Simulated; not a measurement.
# Mg3SeO: from a guess to a relaxed structure, part 3 of 4

Aim: relax a trial structure of Mg3SeO and see where it ends.

DFT PBE, scalar-relativistic, plane waves, PAW. The steps go on from the part before.

## (6) Relaxation on the finer mesh

The end of the coarse run is made exact in the group found at a tolerance of 0.06 Å and reduced to its primitive cell.

Input file input.yaml:

```yaml
crystal:
  lattice:
    - [5.5930028675, 0.0, 0.0]
    - [-2.7965014337, 4.8436825667, 0.0]
    - [0.0, 0.0, 8.0311730447]
  atoms:
    - { symbol: Mg, position: [0.8247251285, 0.649450257, 0.75] }
    - { symbol: Mg, position: [0.8247251285, 0.1752748715, 0.75] }
    - { symbol: Mg, position: [0.1752748715, 0.350549743, 0.25] }
    - { symbol: Mg, position: [0.350549743, 0.1752748715, 0.75] }
    - { symbol: Mg, position: [0.649450257, 0.8247251285, 0.25] }
    - { symbol: Mg, position: [0.1752748715, 0.8247251285, 0.25] }
    - { symbol: Se, position: [0.0, 0.0, 0.0] }
    - { symbol: Se, position: [0.0, 0.0, 0.5] }
    - { symbol: O, position: [0.3333333333, 0.6666666667, 0.75] }
    - { symbol: O, position: [0.6666666667, 0.3333333333, 0.25] }
basis:
  ecutwfc: 420
kpoints:
  mp_grid: { grid: [6, 6, 4] }
hamiltonian:
  xc: pbe
scf:
  occupations: { method: gaussian, width: 0.02 }
output:
  forces: true
  stress: true
  eigenvalues: true
  write_density: true
  write_potential: true
  elf: true
  volumetric_format: npy
relax:
  adjacent_minimum: "off"
  f_tol: 0.01
  max_steps: 80
  cell: { stress_tol: 0.05 }
```

Started as:

```
> dft run input.yaml --threads 1 --pin off --max-ram 2560MiB --backend cpu --events-out ev --progress --plain --runs-dir out
```

The program printed:

```text
Warning: RAYON_NUM_THREADS=1 ignored (pool sized by the plan → 1); use --threads N
[... 10 set-up lines as earlier in the session ...]
Crystal: 10 atoms, lattice volume = 217.570 Å³
Basis set: ecut = 420 eV, 4287 PW (Γ), exchange–correlation on 80×80×108 points (8 copies of the dense FFT grid, shifted against one another)
Bands: 63, of which v1, the nominal top of the filled ones, is band 52 counted from 1 (51 counted from 0)
[... 2 set-up lines as earlier in the session ...]
k-points: 21 of 144
[... 10 set-up lines as earlier in the session ...]
SCF iter   1: F=—  HF=-23615.469858 eV  |F-HF|=—  |Δ(HF+E_count)|=         —  Δρ=5.84e-3  dr2=2.10e-1  ethr=1.77e-3  ⟨swp⟩=7.3  Hψ=5929  notcnv=0  defer=7
preconditioner: auto → Resta (q_TF=auto, 2.412 Å⁻¹)  ε∞=3.9  [insulator: Δε(μ)=1.110 eV  Ē_g=8.845 eV  σ=0.020 eV  W_gap=1.00  n_scr=54 (ndim 8)  ℏωp=15.1 eV  f_vac=0.095  D(μ)=0.00/eV (n_scr^D=0)  ε∞_Penn≈3.9]
SCF iter   2: F=—  HF=-23615.431758 eV  |F-HF|=—  |Δ(HF+E_count)|=   3.81e-2  Δρ=5.41e-3  dr2=9.30e-2  ethr=2.02e-4  ⟨swp⟩=2.1  Hψ=1773  notcnv=0  defer=110
SCF iter   3: F=—  HF=-23615.420245 eV  |F-HF|=—  |Δ(HF+E_count)|=   1.15e-2  Δρ=4.18e-3  dr2=5.94e-2  ethr=8.94e-5  ⟨swp⟩=2.0  Hψ=1712  notcnv=0  defer=110
SCF iter   4: F=—  HF=-23615.409323 eV  |F-HF|=—  |Δ(HF+E_count)|=   1.09e-2  Δρ=7.15e-4  dr2=1.07e-3  ethr=5.71e-5  ⟨swp⟩=2.1  Hψ=1575  notcnv=0  defer=110
SCF iter   5: F=—  HF=-23615.409574 eV  |F-HF|=—  |Δ(HF+E_count)|=   2.50e-4  Δρ=1.92e-4  dr2=9.60e-5  ethr=1.03e-6  ⟨swp⟩=2.1  Hψ=1835  notcnv=0  defer=106
SCF iter   6: F=—  HF=-23615.409530 eV  |F-HF|=—  |Δ(HF+E_count)|=   4.35e-5  Δρ=6.44e-5  dr2=1.24e-5  ethr=9.23e-8  ⟨swp⟩=2.0  Hψ=2176  notcnv=0  defer=106
SCF iter   7: F=—  HF=-23615.409540 eV  |F-HF|=—  |Δ(HF+E_count)|=   9.26e-6  Δρ=1.83e-5  dr2=9.77e-7  ethr=1.19e-8  ⟨swp⟩=2.0  Hψ=1553  notcnv=0  defer=106
SCF iter   8: F=-23615.409540 eV  HF=-23615.409540 eV  |F-HF|=5.93e-8  |Δ(HF+E_count)|=   5.00e-7  Δρ=4.97e-6  dr2=8.92e-8  ethr=9.62e-11  ⟨swp⟩=13.2  Hψ=9908  notcnv=0
SCF 1 converged in 8 iterations: F = -23615.409540 eV  dr2 = 8.92e-8
relax step   1: F+E_penalty+E_count = -23615.40954018 eV  Δ(F+E_penalty+E_count) = +0.000e0 eV  max|allowed force component| = 6.063e-3 eV/Å  Δτ_max = 0.0000 Å  P = -0.125 GPa  Ω = 217.570 Å³  (8 SCF iters, dr2 threshold 1.00e-7 eV, accepted)
Crystal: 10 atoms, lattice volume = 216.981 Å³
Basis set: ecut = 420 eV, 4239 PW (Γ), exchange–correlation on 80×80×108 points (8 copies of the dense FFT grid, shifted against one another)
[... 2 set-up lines as earlier in the session ...]
iter 1 solved again at ethr=3.73e-7 eV; its pass at ethr=3.10e-3 eV (dr2=3.88e-4 eV) is discarded
SCF iter   1: F=—  HF=-23615.411184 eV  |F-HF|=—  |Δ(HF+E_count)|=         —  Δρ=3.88e-4  dr2=3.27e-4  ethr=3.73e-7  ⟨swp⟩=3.3  Hψ=5456  notcnv=0
preconditioner: auto → Resta (q_TF=auto, 2.414 Å⁻¹)  ε∞=3.9  [insulator: Δε(μ)=0.876 eV  Ē_g=8.860 eV  σ=0.020 eV  W_gap=1.00  n_scr=54 (ndim 8)  ℏωp=15.1 eV  f_vac=0.092  D(μ)=0.00/eV (n_scr^D=0)  ε∞_Penn≈3.9]
SCF iter   2: F=—  HF=-23615.411176 eV  |F-HF|=—  |Δ(HF+E_count)|=   8.14e-6  Δρ=3.22e-4  dr2=2.22e-4  ethr=3.14e-7  ⟨swp⟩=2.0  Hψ=1701  notcnv=0
SCF iter   3: F=—  HF=-23615.411085 eV  |F-HF|=—  |Δ(HF+E_count)|=   9.08e-5  Δρ=1.33e-4  dr2=3.74e-5  ethr=2.14e-7  ⟨swp⟩=2.0  Hψ=1701  notcnv=0
SCF iter   4: F=—  HF=-23615.411086 eV  |F-HF|=—  |Δ(HF+E_count)|=   1.11e-6  Δρ=3.01e-5  dr2=2.43e-6  ethr=3.59e-8  ⟨swp⟩=2.0  Hψ=1581  notcnv=0
SCF iter   5: F=-23615.411087 eV  HF=-23615.411087 eV  |F-HF|=4.77e-8  |Δ(HF+E_count)|=   1.24e-6  Δρ=7.08e-6  dr2=1.55e-7  ethr=2.45e-10  ⟨swp⟩=7.4  Hψ=8801  notcnv=0
SCF 2 converged in 5 iterations: F = -23615.411087 eV  dr2 = 1.55e-7
relax step   2: F+E_penalty+E_count = -23615.41108726 eV  Δ(F+E_penalty+E_count) = -1.547e-3 eV  max|allowed force component| = 9.721e-3 eV/Å  Δτ_max = 0.0014 Å  P = -0.012 GPa  Ω = 216.981 Å³  energy of the carried Pulay correction = +5.222e-4 eV  (5 SCF iters, dr2 threshold 2.55e-7 eV, accepted)
Crystal: 10 atoms, lattice volume = 216.881 Å³
iter 1 solved again at ethr=3.48e-8 eV; its pass at ethr=3.10e-3 eV (dr2=3.62e-5 eV) is discarded
SCF iter   1: F=—  HF=-23615.411363 eV  |F-HF|=—  |Δ(HF+E_count)|=         —  Δρ=1.32e-4  dr2=2.82e-5  ethr=3.48e-8  ⟨swp⟩=3.1  Hψ=5442  notcnv=0
preconditioner: auto → Resta (q_TF=auto, 2.414 Å⁻¹)  ε∞=3.9  [insulator: Δε(μ)=0.888 eV  Ē_g=8.864 eV  σ=0.020 eV  W_gap=1.00  n_scr=54 (ndim 8)  ℏωp=15.1 eV  f_vac=0.092  D(μ)=0.00/eV (n_scr^D=0)  ε∞_Penn≈3.9]
SCF iter   2: F=—  HF=-23615.411231 eV  |F-HF|=—  |Δ(HF+E_count)|=   1.31e-4  Δρ=9.38e-5  dr2=1.92e-5  ethr=2.71e-8  ⟨swp⟩=2.0  Hψ=1701  notcnv=0
SCF iter   3: F=—  HF=-23615.411319 eV  |F-HF|=—  |Δ(HF+E_count)|=   8.78e-5  Δρ=5.51e-5  dr2=5.46e-6  ethr=1.85e-8  ⟨swp⟩=2.0  Hψ=1701  notcnv=0
SCF iter   4: F=—  HF=-23615.411321 eV  |F-HF|=—  |Δ(HF+E_count)|=   1.37e-6  Δρ=2.39e-5  dr2=1.09e-6  ethr=5.25e-9  ⟨swp⟩=2.0  Hψ=1508  notcnv=0
SCF iter   5: F=—  HF=-23615.411321 eV  |F-HF|=—  |Δ(HF+E_count)|=   4.94e-7  Δρ=5.75e-6  dr2=7.35e-8  ethr=1.05e-9  ⟨swp⟩=2.0  Hψ=1659  notcnv=0
SCF iter   6: F=-23615.411321 eV  HF=-23615.411321 eV  |F-HF|=1.12e-9  |Δ(HF+E_count)|=   5.07e-8  Δρ=9.99e-7  dr2=1.89e-9  ethr=1.89e-11  ⟨swp⟩=8.3  Hψ=7441  notcnv=0
SCF 3 converged in 6 iterations: F = -23615.411321 eV  dr2 = 1.89e-9
relax step   3: F+E_penalty+E_count = -23615.41132119 eV  Δ(F+E_penalty+E_count) = -2.339e-4 eV  max|allowed force component| = 7.488e-3 eV/Å  Δτ_max = 0.0001 Å  P = +0.008 GPa  Ω = 216.881 Å³  energy of the carried Pulay correction = +6.431e-4 eV  (6 SCF iters, dr2 threshold 1.97e-8 eV, accepted)
[... 1 set-up line as earlier in the session ...]
iter 1 solved again at ethr=2.36e-7 eV; its pass at ethr=3.10e-3 eV (dr2=2.45e-4 eV) is discarded
SCF iter   1: F=—  HF=-23615.410829 eV  |F-HF|=—  |Δ(HF+E_count)|=         —  Δρ=2.50e-5  dr2=1.43e-7  ethr=2.36e-7  ⟨swp⟩=3.5  Hψ=9065  notcnv=0  defer=1
eigensolver tolerance schedule: the retry pair's looser diagonalisation over-reported the residual by 1711.96 of it (diagonalisation noise at 0.15 of the residual, at the tolerance the schedule requests for it); recorded, not acted on — ethr = c·dr2/N_el stays at c = 1.0e-1
preconditioner: auto → Resta (q_TF=auto, 2.414 Å⁻¹)  ε∞=3.9  [insulator: Δε(μ)=0.890 eV  Ē_g=8.865 eV  σ=0.020 eV  W_gap=1.00  n_scr=54 (ndim 8)  ℏωp=15.1 eV  f_vac=0.093  D(μ)=0.00/eV (n_scr^D=0)  ε∞_Penn≈3.9]
SCF iter   2: F=—  HF=-23615.410789 eV  |F-HF|=—  |Δ(HF+E_count)|=   3.99e-5  Δρ=1.34e-5  dr2=1.16e-7  ethr=1.38e-10  ⟨swp⟩=2.7  Hψ=2521  notcnv=0
SCF iter   3: F=—  HF=-23615.410791 eV  |F-HF|=—  |Δ(HF+E_count)|=   2.34e-6  Δρ=8.27e-6  dr2=5.70e-8  ethr=1.12e-10  ⟨swp⟩=2.0  Hψ=1701  notcnv=0
SCF iter   4: F=—  HF=-23615.410792 eV  |F-HF|=—  |Δ(HF+E_count)|=   8.35e-7  Δρ=5.84e-7  dr2=5.88e-10  ethr=5.49e-11  ⟨swp⟩=2.0  Hψ=1701  notcnv=0
SCF iter   5: F=—  HF=-23615.410792 eV  |F-HF|=—  |Δ(HF+E_count)|=  7.06e-10  Δρ=2.76e-7  dr2=1.60e-10  ethr=1.00e-12  ⟨swp⟩=7.1  Hψ=6222  notcnv=0
SCF iter   6: F=-23615.410792 eV  HF=-23615.410792 eV  |F-HF|=7.28e-12  |Δ(HF+E_count)|=  2.11e-10  Δρ=5.90e-8  dr2=8.78e-12  ethr=1.00e-12  ⟨swp⟩=6.0  Hψ=5318  notcnv=0
SCF 4 converged in 6 iterations: F = -23615.410792 eV  dr2 = 8.78e-12
relax step   4: F+E_penalty+E_count = -23615.41079206 eV  Δ(F+E_penalty+E_count) = +5.291e-4 eV  max|allowed force component| = 7.499e-3 eV/Å  Δτ_max = 0.0000 Å  P = +0.003 GPa  Ω = 216.881 Å³  stress off target by 3.92e-3 GPa  SCF on the basis re-selected at this cell (its energy is not comparable with the rows above)  (6 SCF iters)
basis re-selected at this cell: Δ(F+E_penalty+E_count) = +5.291e-4 eV, ΔP = -0.004 GPa vs the last step (what re-selecting the basis moved, of the pressure what is left beyond the Pulay correction that the steps carried, after the strain that the cell walked since its last selection, with what the two solves' SCF thresholds leave and, on support functions, any second-order correction that the steps lacked; it is no measure of the basis error at this ecutwfc). This SCF's stress stands 3.92e-3 GPa from its target on what of the cell is left free (relax.cell.stress_tol is 5.00e-2 GPa) and its largest allowed force component is 7.50e-3 eV/Å (relax.f_tol is 1.00e-2 eV/Å): within both
SCF converged after 6 iterations
Free energy (F): -23615.410792 eV
Harris-Foulkes:  -23615.410792 eV  (|F-HF|=7.28e-12)
Internal energy: -23615.410792 eV  (E = F + TS)
E sigma→0 (E₀):  -23615.410792 eV
Fermi energy:    5.323719 eV
--- Per-component energies (eV) ---
  E_band       = -3077.048882
  E_kinetic    = 1032.562230
  E_local      = -16793.113412  (includes V_loc(G=0)·N_el)
  E_nonlocal   = -522.816271
  E_hartree    = 6805.298777
  E_xc         = -528.645676
  E_vxc        = -607.170917  (∫ρ·V_xc dr)
  E_paw        = -5889.748120  (= ΣΔE_a)
  E_vpaw       = 202.888478  (= ΣTr[D̂ρ^β])
  E_aug_tail   = 0.003358  (compensation charges beyond the density's cutoff)
  E_ewald      = -7718.951679
  E_smearing   = -0.000000  (= −TS)
  E_closure    = -0.000000  (closes the sum)
  Σ components = -23615.410792   (vs F -23615.410792, Δ=0.00e0)
--- Forces (eV/Å), atoms counted from 1 ---
  atom   1  Mg    -0.00000000    -0.00749930    -0.00000000
  atom   2  Mg    -0.00649459     0.00374965     0.00000000
  atom   3  Mg     0.00000000     0.00749930     0.00000000
  atom   4  Mg     0.00649459     0.00374965    -0.00000000
  atom   5  Mg    -0.00649459    -0.00374965     0.00000000
  atom   6  Mg     0.00649459    -0.00374965    -0.00000000
  atom   7  Se     0.00000000    -0.00000000     0.00000000
  atom   8  Se     0.00000000     0.00000000     0.00000000
  atom   9  O     -0.00000000     0.00000000     0.00000000
  atom  10  O      0.00000000    -0.00000000    -0.00000000
  max |Σ_I F_I| component: 4.05e-17 eV/Å
--- Stress (GPa, compression-positive) ---
        0.003920       0.000000      -0.000000
       -0.000000       0.003920       0.000000
       -0.000000       0.000000       0.001902
  P = ⅓ Tr σ = 0.0032 GPa (0.032 kbar)
--- Band table (eV; the first three rows and the last of 21) ---
  k-point 0: bands = ["-71.0468", "-71.0468", "-71.0358", "-71.0358", "-71.0358", "-71.0358", "-42.9358", "-42.9353", "-42.9132", "-42.9132", "-42.9132", "-42.9132", "-42.8295", "-42.8295", "-42.8295", "-42.8295", "-37.8575", "-37.8575", "-37.8122", "-37.8114", "-37.8092", "-37.8092", "-37.8090", "-37.8090", "-37.7997", "-37.7997", "-37.7990", "-37.7990", "-37.7579", "-37.7579", "-37.7506", "-37.7506", "-37.7505", "-37.7505", "-10.2253", "-10.1763", "-8.7954", "-8.4176", "-1.6603", "1.1442", "1.1442", "1.3362", "1.9258", "1.9258", "2.4391", "3.1635", "3.1635", "3.6101", "3.6101", "3.7193", "3.9764", "4.6823", "5.9804", "6.8454", "6.8454", "7.4968", "9.1405", "9.1405", "9.5313", "9.6057", "9.6057", "9.6636", "9.6636"]
  k-point 1: bands = ["-71.0468", "-71.0468", "-71.0358", "-71.0358", "-71.0358", "-71.0358", "-42.9357", "-42.9354", "-42.9132", "-42.9132", "-42.9132", "-42.9132", "-42.8295", "-42.8295", "-42.8295", "-42.8295", "-37.8575", "-37.8575", "-37.8120", "-37.8115", "-37.8092", "-37.8092", "-37.8091", "-37.8091", "-37.7996", "-37.7996", "-37.7991", "-37.7991", "-37.7579", "-37.7579", "-37.7506", "-37.7506", "-37.7505", "-37.7505", "-10.2174", "-10.1828", "-8.7472", "-8.4811", "-1.3602", "0.5784", "1.2324", "1.2324", "1.7710", "1.7710", "2.7269", "3.2517", "3.2517", "3.3718", "3.5562", "3.5562", "4.3551", "4.7075", "6.8070", "7.1528", "7.1528", "7.5266", "8.6375", "8.8071", "8.8071", "9.2370", "9.2370", "10.3236", "10.3236"]
  k-point 2: bands = ["-71.0468", "-71.0468", "-71.0358", "-71.0358", "-71.0358", "-71.0358", "-42.9355", "-42.9355", "-42.9132", "-42.9132", "-42.9132", "-42.9132", "-42.8295", "-42.8295", "-42.8295", "-42.8295", "-37.8575", "-37.8575", "-37.8118", "-37.8118", "-37.8091", "-37.8091", "-37.8091", "-37.8091", "-37.7994", "-37.7994", "-37.7994", "-37.7994", "-37.7579", "-37.7579", "-37.7505", "-37.7505", "-37.7505", "-37.7505", "-10.1994", "-10.1994", "-8.6217", "-8.6217", "-0.5388", "-0.5388", "1.4721", "1.4721", "1.4721", "1.4721", "3.0287", "3.0287", "3.4175", "3.4175", "3.4175", "3.4175", "4.6615", "4.6615", "7.8252", "7.8252", "7.9258", "7.9258", "7.9258", "7.9258", "8.7025", "8.7025", "9.5977", "9.5977", "9.5977"]
  k-point 20: bands = ["-71.0444", "-71.0444", "-71.0382", "-71.0382", "-71.0358", "-71.0358", "-42.9355", "-42.9355", "-42.9132", "-42.9132", "-42.9132", "-42.9132", "-42.8295", "-42.8295", "-42.8295", "-42.8295", "-37.8329", "-37.8329", "-37.8080", "-37.8080", "-37.8068", "-37.8068", "-37.8032", "-37.8032", "-37.7994", "-37.7994", "-37.7984", "-37.7984", "-37.7691", "-37.7691", "-37.7666", "-37.7666", "-37.7613", "-37.7613", "-10.1687", "-10.1687", "-8.6278", "-8.6278", "-0.4796", "-0.4796", "0.5360", "0.5360", "1.2580", "1.2580", "3.1942", "3.1942", "3.4663", "3.4663", "4.4154", "4.4154", "4.8789", "4.8789", "7.0840", "7.0840", "8.0275", "8.0275", "8.4881", "8.4881", "9.3633", "9.3633", "9.4799", "9.4799", "11.7703"]
--- Relaxed structure (3 steps of the walk, 3 accepted, 1 SCFs on fresh bases) ---
  F+E_penalty+E_count = -23615.41079206 eV   max|allowed force component| = 7.499e-3 eV/Å   (the final SCF, on the basis selected at the relaxed cell)
  cell:  # Å, volume = 216.8812 Å³
    - [5.599931288922889, -2.8903267360387614e-11, 0.0]
    - [-2.7999656444364134, 4.849682755669009, 0.0]
    - [0.0, 0.0, 7.985938363456486]
  atoms:
    - { symbol: Mg, position: [0.8245891673732634, 0.6491783347465266, 0.7500000000000001] }
    - { symbol: Mg, position: [0.8245891673732633, 0.1754108326267367, 0.7500000000000001] }
    - { symbol: Mg, position: [0.1754108326267367, 0.3508216652534734, 0.25] }
    - { symbol: Mg, position: [0.3508216652534734, 0.17541083262673673, 0.7500000000000001] }
    - { symbol: Mg, position: [0.6491783347465265, 0.8245891673732633, 0.25] }
    - { symbol: Mg, position: [0.17541083262673662, 0.8245891673732634, 0.25] }
    - { symbol: Se, position: [-6.600003268042707e-21, -4.4767680687676426e-21, 0.0] }
    - { symbol: Se, position: [-6.600003268042693e-21, -4.476768068767629e-21, 0.5] }
    - { symbol: O, position: [0.3333333333333333, 0.6666666666666667, 0.7500000000000001] }
    - { symbol: O, position: [0.6666666666666667, 0.3333333333333333, 0.25] }
```

Run time: 2.1 min. Hardware: 1 thread of Intel Xeon at 2.50GHz (Skylake/Cascade Lake), shared host; peak memory 0.6 GiB.

The steps of the relaxation:

| step | energy from step 1 (eV/cell) | largest force component (eV/Å) | pressure (GPa) | volume (Å³) |
| --- | --- | --- | --- | --- |
| 1 | 0.0000 | 0.0061 | -0.12 | 217.57 |
| 2 | -0.0015 | 0.0097 | -0.01 | 216.98 |
| 3 | -0.0018 | 0.0075 | 0.01 | 216.88 |
| 4 | -0.0013 | 0.0075 | 0.00 | 216.88 |

Step 1 is the start. Step 4 repeats the geometry before it on a plane-wave basis chosen anew for that cell, so its energy need not be comparable with the rows above.

|  | before | after | change |
| --- | --- | --- | --- |
| a (Å) | 5.593 | 5.600 | +0.1 % |
| b (Å) | 5.593 | 5.600 | +0.1 % |
| c (Å) | 8.031 | 7.986 | -0.6 % |
| volume (Å³/atom) | 21.76 | 21.69 | -0.3 % |
| shortest distance (Å) | 2.630 | 2.623 | -0.2 % |
| space group (0.01 Å) | P6_3/mmc | P6_3/mmc | same |

Forces and stress were held to the start's 24 operations: a distortion of lower symmetry was not tested.

Density in a lattice plane of the grid's cell (edges 5.60 and 5.60 Å, at 0.250 of the third edge), which holds Mg and O.

Ten even steps from ' ' (0.07 e/Å³) to '@' (27.94 e/Å³):
```
                                                
        ::==::                ..----..          
      ==%%%%--              ::**@@++..          
    ::**%%++..            ..==%%##--            
    ..----..              ..----..              
                                                
                                                
                                                
                                                
                                                
        ......                                  
      ::++**--                  ......          
    ..**@@%%::                ..::::..          
    ::++**--                ..::::..            
    ......                  ......              
                                                
                                                
                                                
                                                
                                                
```
Columns run along the first of these edges and rows up along the second, over one cell in 24 and 20 even steps from the bottom left corner. Atoms in the plane (fractional): Mg at (0.18, 0.35), Mg at (0.65, 0.82), Mg at (0.18, 0.82), O at (0.67, 0.33).

ELF in the same plane.

Ten even steps from '0' (0.03) to '9' (0.98):
```
110012320023310123210011
100233431045202333420011
003322331374023223410011
023323312772033223200110
024343117971134342000100
013321379971123210001100
000015899973000000122110
001478889985200112333321
235653323565322345555432
233101110133223567776532
210133331012246777887532
002332331012467766787532
013312420024677534786421
024333300135787546875310
023432001246787778764210
001100001246778777542100
000000111235666654321110
111111111223444432111111
111110000012222110000111
111000000012221000000011
```
Columns run along the first of these edges and rows up along the second, over one cell in 24 and 20 even steps from the bottom left corner. Atoms in the plane (fractional): Mg at (0.18, 0.35), Mg at (0.65, 0.82), Mg at (0.18, 0.82), O at (0.67, 0.33).

Both are smooth fields of the valence electrons: close to the nuclei they are not physical.

Outside the cores ELF peaks at 0.99 between the atoms, 1.4 Å from Mg; 0.86 in the shell around O, 0.6 Å from O; 0.82 in the shell around Se, 0.9 Å from Se.

## (7) Changed: ecutwfc 300 eV, xc lda

Input file input.yaml:

```yaml
crystal:
  lattice:
    - [5.5999312889, 0.0, 0.0]
    - [-2.7999656444, 4.8496827557, 0.0]
    - [0.0, 0.0, 7.9859383635]
  atoms:
    - { symbol: Mg, position: [0.8245891674, 0.6491783347, 0.75] }
    - { symbol: Mg, position: [0.8245891674, 0.1754108326, 0.75] }
    - { symbol: Mg, position: [0.1754108326, 0.3508216653, 0.25] }
    - { symbol: Mg, position: [0.3508216653, 0.1754108326, 0.75] }
    - { symbol: Mg, position: [0.6491783347, 0.8245891674, 0.25] }
    - { symbol: Mg, position: [0.1754108326, 0.8245891674, 0.25] }
    - { symbol: Se, position: [0.0, 0.0, 0.0] }
    - { symbol: Se, position: [0.0, 0.0, 0.5] }
    - { symbol: O, position: [0.3333333333, 0.6666666667, 0.75] }
    - { symbol: O, position: [0.6666666667, 0.3333333333, 0.25] }
basis:
  ecutwfc: "300 eV"
kpoints:
  mp_grid: { grid: [6, 6, 4] }
hamiltonian:
  xc: lda
scf:
  occupations: { method: gaussian, width: 0.02 }
output:
  forces: true
  eigenvalues: true
  stress: true
```

Started as:

```
> dft run input.yaml --threads 1 --pin off --max-ram 2560MiB --backend cpu --events-out ev --progress --plain --runs-dir out
```

The program printed, shortened:

```text
Warning: basis.ecutwfc = 300 eV is below the records' recommended 420 eV, and the density's cutoff is lower with it unless basis.ecutrho_ratio is high enough to keep the records' density cutoff: compare with a run at a higher cutoff
Warning: RAYON_NUM_THREADS=1 ignored (pool sized by the plan → 1); use --threads N
[...]
[... 3 set-up lines as earlier in the session ...]
[...]
  atom   3  Mg    -0.00000000    -0.05620172     0.00000000
  atom   4  Mg    -0.04867212    -0.02810086     0.00000000
  atom   5  Mg     0.04867212     0.02810086     0.00000000
  atom   6  Mg    -0.04867212     0.02810086     0.00000000
  atom   7  Se    -0.00000000    -0.00000000     0.00000000
  atom   8  Se     0.00000000    -0.00000000    -0.00000000
[...]
--- Stress (GPa, compression-positive) ---
       -3.190070       0.000000       0.000000
        0.000000      -3.190070       0.000000
        0.000000       0.000000      -3.063892
  P = ⅓ Tr σ = -3.1480 GPa (-31.480 kbar)
--- Band table (eV; the first three rows and the last of 21) ---
[...]
```

Wall time 21 s (1 thread of Intel Xeon at 2.50GHz (Skylake/Cascade Lake), shared host); peak memory 0.45 GiB.

```tsv
run	ending	energy change	pressure (GPa)	gap (eV)	force (eV/Å)	cycles	time
step 6	converged	-	0.0	0.89	0.01	-	2.1 min
variant	converged	not comparable	-3.1	0.84	0.06	8	21 s
```

Total energies don't compare across a change of functional; the pressure goes from 0.0 to -3.1 GPa, the gap on the mesh goes from 0.89 to 0.84 eV and the largest force goes from 0.01 to 0.06 eV/Å. The cutoff changed too. The cutoff is under what these potentials recommend, as the log warns, so basis error is mixed in.

[end of part 3 of 4]
